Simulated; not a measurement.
# C2H6OSn: rigid scan of one bond length

How does the energy of C2H6OSn change as one bond is stretched? A script is to give a rigid scan of one bond length; the system is C2H6OSn. SMILES: C[O][Sn][CH3].

Computed with an electronic-structure code through its Python package. Level of theory: MP2/def2-SVP.

## Step 1: The structure

Bond lengths: C1–O2 1.369 Å, O2–Sn3 1.972 Å, Sn3–C4 2.086 Å, C1–H5 1.172 Å, C1–H6 1.114 Å, C1–H7 1.082 Å, C4–H8 1.140 Å, C4–H9 1.159 Å, C4–H10 1.100 Å. Angles: C1–O2–Sn3 104.5°, O2–C1–H5 107.5°, O2–C1–H6 112.0°, O2–C1–H7 113.8°, H5–C1–H6 103.0°, H5–C1–H7 105.5°, H6–C1–H7 114.0°, O2–Sn3–C4 111.7°, Sn3–C4–H8 107.5°, Sn3–C4–H9 112.8°, Sn3–C4–H10 115.2°, H8–C4–H9 105.5°, H8–C4–H10 107.3°, H9–C4–H10 108.0°.

The script holds or builds the structure itself.

## Step 2: The script

Input file scan_c2h6osn.py:

```python
"""Stretching a bond of C2H6OSn, the rest held rigid."""

import dft as az
import matplotlib.pyplot as plt
import numpy as np

BASIS_SET = "def2-SVP"
LEVEL = "mp2"

GEOMETRY = """
C    -0.35940    0.82860   -1.50770
O     0.68240    1.33260   -0.77680
Sn    1.49150   -0.24680    0.08210
C     0.30450   -0.97490    1.63460
H    -0.88390    1.73080   -2.04170
H    -1.16630    0.41960   -0.85740
H    -0.05210    0.16110   -2.30130
H    -0.69130   -1.29650    1.18330
H     0.04200   -0.16210    2.41740
H     0.71580   -1.84360    2.17040
"""


def main() -> None:
    c2h6osn = az.Crystal.molecule()
    for line in GEOMETRY.strip().splitlines():
        symbol, *xyz = line.split()
        c2h6osn = c2h6osn.atom(symbol, [float(v) for v in xyz])

    symbols = [site.symbol for site in c2h6osn.cartesian_sites]
    start = np.array([site.position_ang for site in c2h6osn.cartesian_sites])
    axis = (start[9] - start[3]) / np.linalg.norm(start[9] - start[3])
    moving = [9]
    lengths, energies = [0.94, 1.01, 1.1, 1.21, 1.38, 1.65, 1.98, 2.42], []
    for length in lengths:
        xyz = start.copy()
        xyz[moving] += (length - np.linalg.norm(start[9] - start[3])) * axis
        point = az.Crystal.molecule()
        for symbol, xyz in zip(symbols, xyz):
            point = point.atom(symbol, xyz.tolist())
        setup = point.calculation().basis(gaussian=BASIS_SET).correlation(LEVEL)
        rep = setup.run(threads=1, backend="cpu").report
        energies.append(rep["free_energy_ev"])
        print(f"r = {length:6.3f} A  E = {energies[-1]:.5f} eV  <S^2> = {abs(rep['mean_field']['state']['spin_squared']):.3f}")

    print("energy above the lowest point (eV):", [round(e - min(energies), 3) for e in energies])
    plt.figure(figsize=(4.5, 3))
    plt.plot(lengths, np.array(energies) - min(energies), "o-")
    plt.xlabel("bond length (A)")
    plt.ylabel("E - E(min) (eV)")
    plt.tight_layout()
    plt.savefig("scan.png", dpi=100)


if __name__ == "__main__":
    main()
```

## Step 3: The input behind the calls

The package turns the script's settings into the engine's input (first run):

```yaml
crystal:
  periodic: [false, false, false]
  atoms:
    - { symbol: C, position_ang: [-0.3594, 0.8286, -1.5077] }
    - { symbol: O, position_ang: [0.6824, 1.3326, -0.7768] }
    - { symbol: Sn, position_ang: [1.4915, -0.2468, 0.0821] }
    - { symbol: C, position_ang: [0.3045, -0.9749, 1.6346] }
    - { symbol: H, position_ang: [-0.8839, 1.7308, -2.0417] }
    - { symbol: H, position_ang: [-1.1663, 0.4196, -0.8574] }
    - { symbol: H, position_ang: [-0.0521, 0.1611, -2.3013] }
    - { symbol: H, position_ang: [-0.6913, -1.2965, 1.1833] }
    - { symbol: H, position_ang: [0.042, -0.1621, 2.4174] }
    - { symbol: H, position_ang: [0.6558454975943224, -1.7169710764896375, 2.0922973440579575] }
basis:
  gaussian:
    orbitals: def2-SVP
correlation:
  method: mp2
```

## Step 4: Running it

On the command line:

```
$ python scan_c2h6osn.py
```

Log:

```text
r =  0.940 A  E = -10008.95534 eV  <S^2> = 0.000
r =  1.010 A  E = -10009.39543 eV  <S^2> = 0.000
r =  1.100 A  E = -10009.55709 eV  <S^2> = 0.000
r =  1.210 A  E = -10009.37749 eV  <S^2> = 0.000
r =  1.380 A  E = -10008.70064 eV  <S^2> = 0.000
r =  1.650 A  E = -10007.35340 eV  <S^2> = 0.000
r =  1.980 A  E = -10005.85992 eV  <S^2> = 0.000
r =  2.420 A  E = -10004.42627 eV  <S^2> = 0.000
energy above the lowest point (eV): [0.602, 0.162, 0.0, 0.18, 0.856, 2.204, 3.697, 5.131]
```

Run time: 15 s. Hardware: 1 thread of Arm Neoverse V2, shared host; peak memory 0.33 GiB.

## Step 5: Inputs of later runs

The engine's inputs for some of the other runs:

Run 3, against run 1:

```diff
@@ -13 +13 @@
-    - { symbol: H, position_ang: [0.6558454975943224, -1.7169710764896375, 2.0922973440579575] }
+    - { symbol: H, position_ang: [0.7156489865465476, -1.8432810469559588, 2.1702032749614397] }
```

Run 4, against run 1:

```diff
@@ -13 +13 @@
-    - { symbol: H, position_ang: [0.6558454975943224, -1.7169710764896375, 2.0922973440579575] }
+    - { symbol: H, position_ang: [0.7567638852012024, -1.9301191516515548, 2.2237636024575838] }
```

Run 6, against run 1:

```diff
@@ -13 +13 @@
-    - { symbol: H, position_ang: [0.6558454975943224, -1.7169710764896375, 2.0922973440579575] }
+    - { symbol: H, position_ang: [0.9212234798198213, -2.277471570433938, 2.4380049124421594] }
```

Lines on the test bed's own set-up are left out of the output.

## Step 6: The runs side by side

The 8 runs, in the order started:

```csv
run,distance (Å),energy from run 3 (eV),iterations in all,CPU time (s)
1,0.94,0.6018,16,1.6
2,1.01,0.1617,16,1.5
3,1.10,0.0000,16,1.5
4,1.21,0.1796,16,1.6
5,1.38,0.8565,16,1.6
6,1.65,2.2037,18,1.7
7,1.98,3.6972,19,1.6
8,2.42,5.1308,35,2.8
```

## Step 7: Results

| quantity | value |
| --- | --- |
| runs compared | 8 |
| range of energy | 5.131 eV |
| lowest point, distance (Å) | 1.10 |

What this shows: The lowest point, at 1.10, lies inside the range. The ends stand 0.602 and 5.13 eV above it. The distance scanned is the script's pair 3, 9. Notes:
- The rest of the molecule is held rigid at a force-field or estimated start geometry, and the basis set is modest; single-reference methods fail as a bond breaks.
- def2 sets replace the cores of elements past krypton by effective core potentials.
- The orbitals are restricted, so S² is zero by construction.
- Toward dissociation an unrestricted state lies under the restricted one, by 1 to 2 eV or more.
